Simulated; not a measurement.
# Te3Br2: one candidate structure, part 2 of 2

Aim: relax Te3Br2 from this start, anti-corundum type (R-3c, No. 167), and see where it ends.

DFT PBE, scalar-relativistic, plane waves, PAW. The steps go on from the part before.

## 3. Full relaxation

input.yaml

```yaml
crystal:
  lattice:
    - [3.7089168388, 2.1413441353, 6.750785617]
    - [-3.7089168388, 2.1413441353, 6.750785617]
    - [0.0, -4.2826882707, 6.750785617]
  atoms:
    - { symbol: Te, position: [0.05625, 0.44375, 0.75] }
    - { symbol: Te, position: [0.75, 0.05625, 0.44375] }
    - { symbol: Te, position: [0.44375, 0.75, 0.05625] }
    - { symbol: Te, position: [0.94375, 0.55625, 0.25] }
    - { symbol: Te, position: [0.25, 0.94375, 0.55625] }
    - { symbol: Te, position: [0.55625, 0.25, 0.94375] }
    - { symbol: Br, position: [0.85218, 0.85218, 0.85218] }
    - { symbol: Br, position: [0.64782, 0.64782, 0.64782] }
    - { symbol: Br, position: [0.14782, 0.14782, 0.14782] }
    - { symbol: Br, position: [0.35218, 0.35218, 0.35218] }
basis:
  ecutwfc: 420
kpoints:
  mp_grid: { grid: [6, 6, 6] }
hamiltonian:
  xc: pbe
scf:
  occupations: { method: gaussian, width: 0.1 }
output:
  forces: true
  stress: true
  eigenvalues: true
relax:
  adjacent_minimum: "off"
  f_tol: 0.01
  max_steps: 80
  cell: { stress_tol: 0.05 }
```

On the command line:

```console
dft run input.yaml --threads 1 --pin off --max-ram 2560MiB --backend cpu --events-out ev --progress --plain --runs-dir out
```

The program printed:

```text
Warning: RAYON_NUM_THREADS=1 ignored (pool sized by the plan → 1); use --threads N
Engine: dft, x86_64-unknown-linux-gnu
Pseudopotentials: kind: paw
Pseudopotential: Te, paw, valence charge 16, recommended cutoff 420 eV (normal), Te.paw
Pseudopotential: Br, paw, valence charge 7, recommended cutoff 420 eV (normal), Br.paw
Functional definition: PBE
  parameter kappa = 0.804
  parameter beta = 0.06672455060314922
  exchange = pbe_x(kappa = kappa, mu = beta*pi^2/3)
  correlation = pbe_c(beta = beta)
Crystal: 10 atoms, lattice volume = 321.691 Å³
Basis set: ecut = 420 eV, 6287 PW (Γ), exchange–correlation on 108×108×108 points (8 copies of the dense FFT grid, shifted against one another)
Bands: 75, of which v1, the nominal top of the filled ones, is band 62 counted from 1 (61 counted from 0)
Symmetry: 12 space group operations
Space group: R-3c (ITA 167), of the structure as read, at distance tolerance 6.9e-5 Å
k-points: 32 of 216
Non-local potential: Te, projectors of the file, l = 0: 2, l = 1: 2, l = 2: 2, l = 3: 2
Non-local potential: Br, projectors of the file, l = 0: 2, l = 1: 2, l = 2: 2
PAW form: soft (Blöchl's): semilocal exchange-correlation on the pseudo side does not see the compensation charge
PAW one-centre angular grid: Te, 590 points (default); XC on 64 Gauss nodes
PAW one-centre angular grid: Br, 110 points (default); XC on 64 Gauss nodes
Initial density: superposition of atomic densities (neutral atoms: chi_scale 0, normalization atom), corrected by the library's trained network
Initial wavefunctions: pseudopotential atomic-orbital guess
Functional: x = pbe(κ = 0.804, μ = 0.2195149727645171), c = pbe(β = 0.06672455060314922)
SCF iter   1: F=—  HF=-53005.499325 eV  |F-HF|=—  |Δ(HF+E_count)|=         —  Δρ=3.07e-3  dr2=4.14e-2  ethr=1.77e-3  ⟨swp⟩=9.4  Hψ=10473  notcnv=0  defer=20
preconditioner: auto → LDOS  [metal: Δε(μ)=0.017 eV  Ē_g=8.838 eV  σ=0.100 eV  W_gap=0.10  n_scr=64 (ndim 8)  ℏωp=16.6 eV  f_vac=0.032  D(μ)=8.92/eV (n_scr^D=58)  β→1.0]
SCF iter   2: F=—  HF=-53005.492829 eV  |F-HF|=—  |Δ(HF+E_count)|=   6.50e-3  Δρ=1.39e-3  dr2=6.79e-3  ethr=3.34e-5  ⟨swp⟩=2.8  Hψ=5128  notcnv=0  defer=89
SCF iter   3: F=—  HF=-53005.491527 eV  |F-HF|=—  |Δ(HF+E_count)|=   1.30e-3  Δρ=3.36e-4  dr2=6.48e-4  ethr=5.47e-6  ⟨swp⟩=2.9  Hψ=4627  notcnv=0  defer=89
SCF iter   4: F=—  HF=-53005.491491 eV  |F-HF|=—  |Δ(HF+E_count)|=   3.57e-5  Δρ=1.29e-4  dr2=1.02e-4  ethr=5.22e-7  ⟨swp⟩=2.1  Hψ=4253  notcnv=0  defer=89
SCF iter   5: F=—  HF=-53005.491476 eV  |F-HF|=—  |Δ(HF+E_count)|=   1.56e-5  Δρ=2.84e-5  dr2=4.70e-6  ethr=8.27e-8  ⟨swp⟩=2.0  Hψ=4232  notcnv=0  defer=89
SCF iter   6: F=—  HF=-53005.491492 eV  |F-HF|=—  |Δ(HF+E_count)|=   1.61e-5  Δρ=1.03e-5  dr2=4.25e-7  ethr=3.79e-9  ⟨swp⟩=3.0  Hψ=4740  notcnv=0  defer=89
SCF iter   7: F=-53005.491492 eV  HF=-53005.491492 eV  |F-HF|=1.77e-8  |Δ(HF+E_count)|=   9.73e-8  Δρ=2.34e-6  dr2=1.66e-8  ethr=8.06e-11  ⟨swp⟩=12.2  Hψ=11798  notcnv=0
SCF 1 converged in 7 iterations: F = -53005.491492 eV  dr2 = 1.66e-8
relax step   1: F+E_penalty+E_count = -53005.49149206 eV  Δ(F+E_penalty+E_count) = +0.000e0 eV  max|allowed force component| = 3.252e-1 eV/Å  Δτ_max = 0.0000 Å  P = +4.019 GPa  Ω = 321.691 Å³  (7 SCF iters, dr2 threshold 1.00e-7 eV, accepted)
[... from here on, the SCF cycles and remarks between the steps are left out ...]
relax step   2: F+E_penalty+E_count = -53006.10906615 eV  Δ(F+E_penalty+E_count) = -6.176e-1 eV  max|allowed force component| = 2.243e-1 eV/Å  Δτ_max = 0.1223 Å  P = -0.206 GPa  Ω = 357.348 Å³  energy of the carried Pulay correction = -4.142e-3 eV  (7 SCF iters, dr2 threshold 1.00e-6 eV, accepted)
relax step   3: F+E_penalty+E_count = -53006.39184383 eV  Δ(F+E_penalty+E_count) = -2.828e-1 eV  max|allowed force component| = 1.472e-1 eV/Å  Δτ_max = 0.1956 Å  P = -0.924 GPa  Ω = 354.942 Å³  energy of the carried Pulay correction = -3.877e-3 eV  (6 SCF iters, dr2 threshold 1.00e-6 eV, accepted)
relax step   4: F+E_penalty+E_count = -53006.93441188 eV  Δ(F+E_penalty+E_count) = -5.426e-1 eV  max|allowed force component| = 3.560e-1 eV/Å  Δτ_max = 0.1955 Å  P = -1.186 GPa  Ω = 339.385 Å³  energy of the carried Pulay correction = -2.111e-3 eV  (7 SCF iters, dr2 threshold 1.00e-6 eV, accepted)
relax step   5: F+E_penalty+E_count = -53008.03772214 eV  Δ(F+E_penalty+E_count) = -1.103e0 eV  max|allowed force component| = 5.120e-1 eV/Å  Δτ_max = 0.1767 Å  P = -1.123 GPa  Ω = 322.080 Å³  energy of the carried Pulay correction = -4.764e-5 eV  (7 SCF iters, dr2 threshold 1.00e-6 eV, accepted)
relax step   6: F+E_penalty+E_count = -53009.07541066 eV  Δ(F+E_penalty+E_count) = -1.038e0 eV  max|allowed force component| = 3.021e-1 eV/Å  Δτ_max = 0.1554 Å  P = +0.846 GPa  Ω = 300.734 Å³  energy of the carried Pulay correction = +2.656e-3 eV  (7 SCF iters, dr2 threshold 1.00e-6 eV, accepted)
relax step   7: F+E_penalty+E_count = -53009.40620714 eV  Δ(F+E_penalty+E_count) = -3.308e-1 eV  max|allowed force component| = 2.361e-1 eV/Å  Δτ_max = 0.1369 Å  P = +0.493 GPa  Ω = 296.229 Å³  energy of the carried Pulay correction = +3.251e-3 eV  (7 SCF iters, dr2 threshold 1.00e-6 eV, accepted)
relax step   8: F+E_penalty+E_count = -53009.42771601 eV  Δ(F+E_penalty+E_count) = -2.151e-2 eV  max|allowed force component| = 2.168e-1 eV/Å  Δτ_max = 0.1053 Å  P = +0.277 GPa  Ω = 298.801 Å³  energy of the carried Pulay correction = +2.910e-3 eV  (7 SCF iters, dr2 threshold 1.00e-6 eV, accepted)
relax step   9: F+E_penalty+E_count = -53009.46607273 eV  Δ(F+E_penalty+E_count) = -3.836e-2 eV  max|allowed force component| = 7.779e-2 eV/Å  Δτ_max = 0.0663 Å  P = -0.170 GPa  Ω = 300.417 Å³  energy of the carried Pulay correction = +2.698e-3 eV  (6 SCF iters, dr2 threshold 1.00e-6 eV, accepted)
relax step  10: F+E_penalty+E_count = -53009.47163644 eV  Δ(F+E_penalty+E_count) = -5.564e-3 eV  max|allowed force component| = 6.512e-3 eV/Å  Δτ_max = 0.0197 Å  P = +0.003 GPa  Ω = 299.797 Å³  energy of the carried Pulay correction = +2.779e-3 eV  (6 SCF iters, dr2 threshold 3.78e-7 eV, accepted)
relax step  11: F+E_penalty+E_count = -53009.69161747 eV  Δ(F+E_penalty+E_count) = -2.200e-1 eV  max|allowed force component| = 7.274e-3 eV/Å  Δτ_max = 0.0000 Å  P = +1.065 GPa  Ω = 299.797 Å³  stress off target by 3.04e0 GPa  SCF on the basis re-selected at this cell (its energy is not comparable with the rows above)  (8 SCF iters)
relax step  12: F+E_penalty+E_count = -53009.87350366 eV  Δ(F+E_penalty+E_count) = -1.819e-1 eV  max|allowed force component| = 1.066e-1 eV/Å  Δτ_max = 0.0926 Å  P = +0.561 GPa  Ω = 303.819 Å³  energy of the carried Pulay correction = -4.580e-4 eV  (6 SCF iters, dr2 threshold 1.00e-6 eV, accepted)
relax step  13: F+E_penalty+E_count = -53010.01966658 eV  Δ(F+E_penalty+E_count) = -1.462e-1 eV  max|allowed force component| = 6.509e-2 eV/Å  Δτ_max = 0.0143 Å  P = +0.587 GPa  Ω = 305.359 Å³  energy of the carried Pulay correction = -5.809e-4 eV  (6 SCF iters, dr2 threshold 1.00e-6 eV, accepted)
relax step  14: F+E_penalty+E_count = -53010.08088246 eV  Δ(F+E_penalty+E_count) = -6.122e-2 eV  max|allowed force component| = 4.495e-2 eV/Å  Δτ_max = 0.0415 Å  P = -0.307 GPa  Ω = 314.609 Å³  energy of the carried Pulay correction = -1.707e-3 eV  (6 SCF iters, dr2 threshold 1.00e-6 eV, accepted)
relax step  15: F+E_penalty+E_count = -53010.08899666 eV  Δ(F+E_penalty+E_count) = -8.114e-3 eV  max|allowed force component| = 9.793e-3 eV/Å  Δτ_max = 0.0126 Å  P = +0.138 GPa  Ω = 311.996 Å³  energy of the carried Pulay correction = -1.345e-3 eV  (5 SCF iters, dr2 threshold 6.20e-7 eV, accepted)
relax step  16: F+E_penalty+E_count = -53010.08960719 eV  Δ(F+E_penalty+E_count) = -6.105e-4 eV  max|allowed force component| = 1.165e-2 eV/Å  Δτ_max = 0.0109 Å  P = -0.016 GPa  Ω = 313.090 Å³  energy of the carried Pulay correction = -1.494e-3 eV  (5 SCF iters, dr2 threshold 9.93e-8 eV, accepted)
relax step  17: F+E_penalty+E_count = -53010.08986171 eV  Δ(F+E_penalty+E_count) = -2.545e-4 eV  max|allowed force component| = 1.481e-3 eV/Å  Δτ_max = 0.0083 Å  P = -0.005 GPa  Ω = 312.862 Å³  energy of the carried Pulay correction = -1.464e-3 eV  (6 SCF iters, dr2 threshold 8.48e-9 eV, accepted)
relax step  18: F+E_penalty+E_count = -53010.09421473 eV  Δ(F+E_penalty+E_count) = -4.353e-3 eV  max|allowed force component| = 1.488e-3 eV/Å  Δτ_max = 0.0000 Å  P = +0.026 GPa  Ω = 312.862 Å³  stress off target by 9.07e-2 GPa  SCF on the basis re-selected at this cell (its energy is not comparable with the rows above)  (6 SCF iters)
relax step  19: F+E_penalty+E_count = -53010.09440707 eV  Δ(F+E_penalty+E_count) = -1.923e-4 eV  max|allowed force component| = 6.773e-4 eV/Å  Δτ_max = 0.0003 Å  P = +0.002 GPa  Ω = 313.210 Å³  energy of the carried Pulay correction = -4.324e-5 eV  (5 SCF iters, dr2 threshold 2.05e-8 eV, accepted)
relax step  20: F+E_penalty+E_count = -53010.09445011 eV  Δ(F+E_penalty+E_count) = -4.304e-5 eV  max|allowed force component| = 6.731e-4 eV/Å  Δτ_max = 0.0000 Å  P = +0.002 GPa  Ω = 313.210 Å³  stress off target by 8.00e-3 GPa  SCF on the basis re-selected at this cell (its energy is not comparable with the rows above)  (6 SCF iters)
basis re-selected at this cell: Δ(F+E_penalty+E_count) = -4.304e-5 eV, ΔP = -0.000 GPa vs the last step (what re-selecting the basis moved, of the pressure what is left beyond the Pulay correction that the steps carried, after the strain that the cell walked since its last selection, with what the two solves' SCF thresholds leave and, on support functions, any second-order correction that the steps lacked; it is no measure of the basis error at this ecutwfc). This SCF's stress stands 8.00e-3 GPa from its target on what of the cell is left free (relax.cell.stress_tol is 5.00e-2 GPa) and its largest allowed force component is 6.73e-4 eV/Å (relax.f_tol is 1.00e-2 eV/Å): within both
SCF converged after 6 iterations
Free energy (F): -53010.094450 eV
Harris-Foulkes:  -53010.094450 eV  (|F-HF|=0.00e0)
Internal energy: -53010.053897 eV  (E = F + TS)
E sigma→0 (E₀):  -53010.074173 eV
Entropy (-TS):   -0.040554 eV (-4.055 meV/atom)
Fermi energy:    7.087247 eV
--- Per-component energies (eV) ---
  E_band       = -1719.701494
  E_kinetic    = 1605.346857
  E_local      = -9385.723460  (includes V_loc(G=0)·N_el)
  E_nonlocal   = -1582.558471
  E_hartree    = 5496.571133
  E_xc         = -1794.869547
  E_vxc        = -1027.573679  (∫ρ·V_xc dr)
  E_paw        = -36958.471036  (= ΣΔE_a)
  E_vpaw       = -2322.334183  (= ΣTr[D̂ρ^β])
  E_aug_tail   = -0.000990  (compensation charges beyond the density's cutoff)
  E_ewald      = -10390.348383
  E_smearing   = -0.040554  (= −TS)
  E_closure    = -0.000000  (closes the sum)
  Σ components = -53010.094450   (vs F -53010.094450, Δ=0.00e0)
--- Forces (eV/Å), atoms counted from 1 ---
  atom   1  Te     0.00014690     0.00000000    -0.00000000
  atom   2  Te    -0.00007345     0.00012722     0.00000000
  atom   3  Te    -0.00007345    -0.00012722    -0.00000000
  atom   4  Te    -0.00014690    -0.00000000     0.00000000
  atom   5  Te     0.00007345    -0.00012722    -0.00000000
  atom   6  Te     0.00007345     0.00012722     0.00000000
  atom   7  Br    -0.00000000    -0.00000000     0.00067307
  atom   8  Br    -0.00000000     0.00000000    -0.00067307
  atom   9  Br     0.00000000     0.00000000    -0.00067307
  atom  10  Br     0.00000000    -0.00000000     0.00067307
  max |Σ_I F_I| component: 1.66e-18 eV/Å
--- Stress (GPa, compression-positive) ---
       -0.001458      -0.000000       0.000000
       -0.000000      -0.001458      -0.000000
        0.000000      -0.000000       0.008002
  P = ⅓ Tr σ = 0.0017 GPa (0.017 kbar)
--- Band table (eV; the first three rows and the last of 32) ---
  k-point 0: bands = ["-30.1884", "-30.1884", "-30.1777", "-30.1777", "-30.1776", "-30.1776", "-30.1643", "-30.1643", "-30.1582", "-30.1582", "-30.1582", "-30.1582", "-30.1355", "-30.1354", "-30.1313", "-30.1313", "-30.1313", "-30.1313", "-30.0891", "-30.0891", "-30.0863", "-30.0863", "-30.0863", "-30.0863", "-30.0845", "-30.0845", "-30.0845", "-30.0845", "-30.0764", "-30.0764", "-8.1709", "-7.9029", "-7.3949", "-7.3624", "-5.5877", "-5.0112", "-2.8162", "-2.8162", "-2.8161", "-2.8161", "1.3347", "1.5635", "2.4047", "2.4047", "2.8840", "3.2810", "3.2810", "3.4054", "3.6405", "3.6405", "3.9004", "4.0692", "4.6997", "4.6997", "5.0428", "5.0428", "5.2166", "5.2166", "5.7509", "7.3995", "7.3995", "7.5766", "7.5766", "7.6174", "7.7714", "8.3864", "9.9135", "9.9135", "10.1346", "10.1346", "10.7339", "13.1220", "13.1220", "13.4614", "14.1341"]
[... 3 lines left out ...]
--- Relaxed structure (17 steps of the walk, 17 accepted, 3 SCFs on fresh bases) ---
  F+E_penalty+E_count = -53010.09445011 eV   max|allowed force component| = 6.731e-4 eV/Å   (the final SCF, on the basis selected at the relaxed cell)
  cell:  # Å, volume = 313.2100 Å³
    - [3.052411912840698, 1.7623108395322395, 9.704176264934464]
    - [-3.052411912840698, 1.7623108395322395, 9.704176264934464]
    - [1.8921921399824991e-34, -3.5246216791363536, 9.704176264921413]
  atoms:
    - { symbol: Te, position: [0.16569310842948376, 0.33430689157051613, 0.7499999999999998] }
    - { symbol: Te, position: [0.7499999999999998, 0.16569310842948387, 0.3343068915705162] }
    - { symbol: Te, position: [0.33430689157051613, 0.75, 0.16569310842948365] }
    - { symbol: Te, position: [0.8343068915705162, 0.6656931084294839, 0.25] }
    - { symbol: Te, position: [0.25000000000000006, 0.8343068915705161, 0.6656931084294836] }
    - { symbol: Te, position: [0.6656931084294837, 0.24999999999999978, 0.8343068915705159] }
    - { symbol: Br, position: [0.8249284413732882, 0.8249284413732882, 0.824928441373288] }
    - { symbol: Br, position: [0.6750715586267124, 0.6750715586267124, 0.6750715586267122] }
    - { symbol: Br, position: [0.17507155862671228, 0.17507155862671228, 0.17507155862671225] }
    - { symbol: Br, position: [0.3249284413732877, 0.3249284413732877, 0.32492844137328764] }
```

Wall time 8.8 min (1 thread of Intel Xeon 6975P-C (Granite Rapids), shared host); peak memory 1.1 GiB.

Relaxation path:

```csv
step,E - E(step 1) (eV/cell),largest force component (eV/Å),pressure (GPa),volume (Å³)
1,0.0000,0.3252,4.02,321.69
2,-0.6176,0.2243,-0.21,357.35
3,-0.9004,0.1472,-0.92,354.94
4,-1.4429,0.3560,-1.19,339.39
5,-2.5462,0.5120,-1.12,322.08
6,-3.5839,0.3021,0.85,300.73
7,-3.9147,0.2361,0.49,296.23
8,-3.9362,0.2168,0.28,298.80
9,-3.9746,0.0778,-0.17,300.42
10,-3.9801,0.0065,0.00,299.80
11,-4.2001,0.0073,1.07,299.80
12,-4.3820,0.1066,0.56,303.82
13,-4.5282,0.0651,0.59,305.36
14,-4.5894,0.0450,-0.31,314.61
15,-4.5975,0.0098,0.14,312.00
16,-4.5981,0.0117,-0.02,313.09
17,-4.5984,0.0015,-0.01,312.86
18,-4.6027,0.0015,0.03,312.86
19,-4.6029,0.0007,0.00,313.21
20,-4.6030,0.0007,0.00,313.21
```

Step 1 is the start. Steps 11, 18, 20 each repeat the geometry before them on a plane-wave basis chosen anew, so the energy can jump there without any move.

Lengths and angles in the start's conventional setting:

|  | before | after | change |
| --- | --- | --- | --- |
| a (Å) | 7.418 | 6.105 | -17.7 % |
| b (Å) | 7.418 | 6.105 | -17.7 % |
| c (Å) | 20.252 | 29.113 | +43.7 % |
| volume (Å³/atom) | 32.17 | 31.32 | -2.6 % |
| shortest distance (Å) | 2.891 | 3.180 | +10.0 % |
| space group (0.01 Å) | R-3c | R-3c | same |

Forces and stress were held to the start's 12 operations: a distortion of lower symmetry was not tested.

## 4. Results

This closing draws on all 2 parts. Changes of volume or cell count from the first structure of part 1.

Formation energies count from the elements, computed with the same settings in runs not shown here.

```
                          quantity                                                                        value
               cell (conventional)  a = 6.105 Å, b = 6.105 Å, c = 29.113 Å, α = 90.00°, β = 90.00°, γ = 120.00°
                       space group                                                               R-3c (No. 167)
                            volume                                                                31.32 Å³/atom
                   gap on the mesh                                                                 none (metal)
formation energy from the elements                                                               +0.240 eV/atom
```

**Reading.** The space group stayed R-3c, and from the first guess the volume went from 32.17 to 31.32 Å³/atom. The formation energy of +0.24 eV/atom is positive, so the elements lie lower than this structure; another structure of the compound can lie lower. Spin-orbit coupling is left out for Te.
